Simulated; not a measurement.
Debugging a ladder of methods at one geometry of F2HISi, SMILES F[SiH](F)I (Python API).

`methods_f2hisi.py`:
```python
"""F2HISi at several levels of theory."""

from pathlib import Path

import dft as az
import numpy as np

GEOMETRY = """
F    -0.09820   -0.61050    1.56220
Si    0.14020    0.01310    0.08480
F     0.30940    1.60490    0.16620
I    -1.68020   -0.46730   -1.37690
H     4.00061   -1.76139   -1.37692
"""


def main() -> None:
    f2hisi = az.Crystal.molecule()
    for line in GEOMETRY.strip().splitlines():
        symbol, *xyz = line.split()
        f2hisi = f2hisi.atom(symbol, [float(v) for v in xyz])

    calc = f2hisi.calculation().basis(gaussian="def2-SVP")

    print("functional    E (Ha)        dipole (D)   HOMO (eV)  LUMO (eV)")
    for name in ["hse06", "revpbe", "r2scan0", "lc_wpbe"]:
        summary = calc.functional(name).forces().orbitals().run(threads=1, backend="cpu", runs_dir="runs").report
        lines = Path(summary["orbitals_path"]).read_text().splitlines()
        field_of = lambda key: [line.split("=")[1].strip() for line in lines if line.startswith(key)]
        orbitals = [(27.211386 * float(e), s, float(n)) for e, s, n in zip(field_of("Ene="), field_of("Spin="), field_of("Occup="))]
        homo = max(e for e, _, n in orbitals if n > 0.5)
        lumo = min(e for e, _, n in orbitals if n < 0.5)
        dipole = 4.803205 * np.linalg.norm(summary["charge_distribution"]["dipole_moment_e_ang"])
        print(f"{name:10s} {summary['free_energy_ev'] / 27.211386246:14.6f} {dipole:9.3f} {homo:11.3f} {lumo:10.3f}")


if __name__ == "__main__":
    main()
```

`python methods_f2hisi.py` gives:
```text
functional    E (Ha)        dipole (D)   HOMO (eV)  LUMO (eV)
hse06         -786.851704     2.178      -5.961     -5.466
revpbe        -787.101901     2.388      -5.613     -5.365
r2scan0       -787.106963     2.218      -6.420     -5.241
lc_wpbe       -786.950070     2.823      -7.762     -3.918
```

No error stopped it. What is wrong with the input all the same?

The fault: one atom is pulled far from the rest. Mended:

```diff
--- before
+++ after
@@ -12,3 +12,3 @@
 I    -1.68020   -0.46730   -1.37690
-H     4.00061   -1.76139   -1.37692
+H     1.37870   -0.61380   -0.47770
 """
```

With that change:

Running `python methods_f2hisi.py` prints:
```text
functional    E (Ha)        dipole (D)   HOMO (eV)  LUMO (eV)
hse06         -787.068484     1.113      -7.907     -0.705
revpbe        -787.288139     0.941      -7.023     -1.106
r2scan0       -787.335670     1.143      -8.542     -0.163
lc_wpbe       -787.218142     1.055     -10.905      2.016
```

What to keep in mind:
- Total energies depend on the basis set; only differences at equal settings carry meaning.
- The geometry is a force-field or estimated start, not a minimum of this method, and the basis set is short of its limit. A lower total doesn't mark the better method: functionals have no common bound, and MP2 and coupled cluster aren't variational.
- def2 sets replace the cores of elements past krypton by effective core potentials.
- Levels such as HOMO and LUMO are orbital energies: with these approximate functionals they aren't the ionisation energy and electron affinity, and their gap isn't the fundamental gap.
- hse06 follows the composition of plane-wave codes, whose totals differ by tens of mHa, up to about 0.1 Ha, from the form usual in Gaussian-basis programs (wpbeh).
- Hardware and time: 17 s on 1 thread of Arm Neoverse V1, on a shared host, peak memory 0.24 GiB.
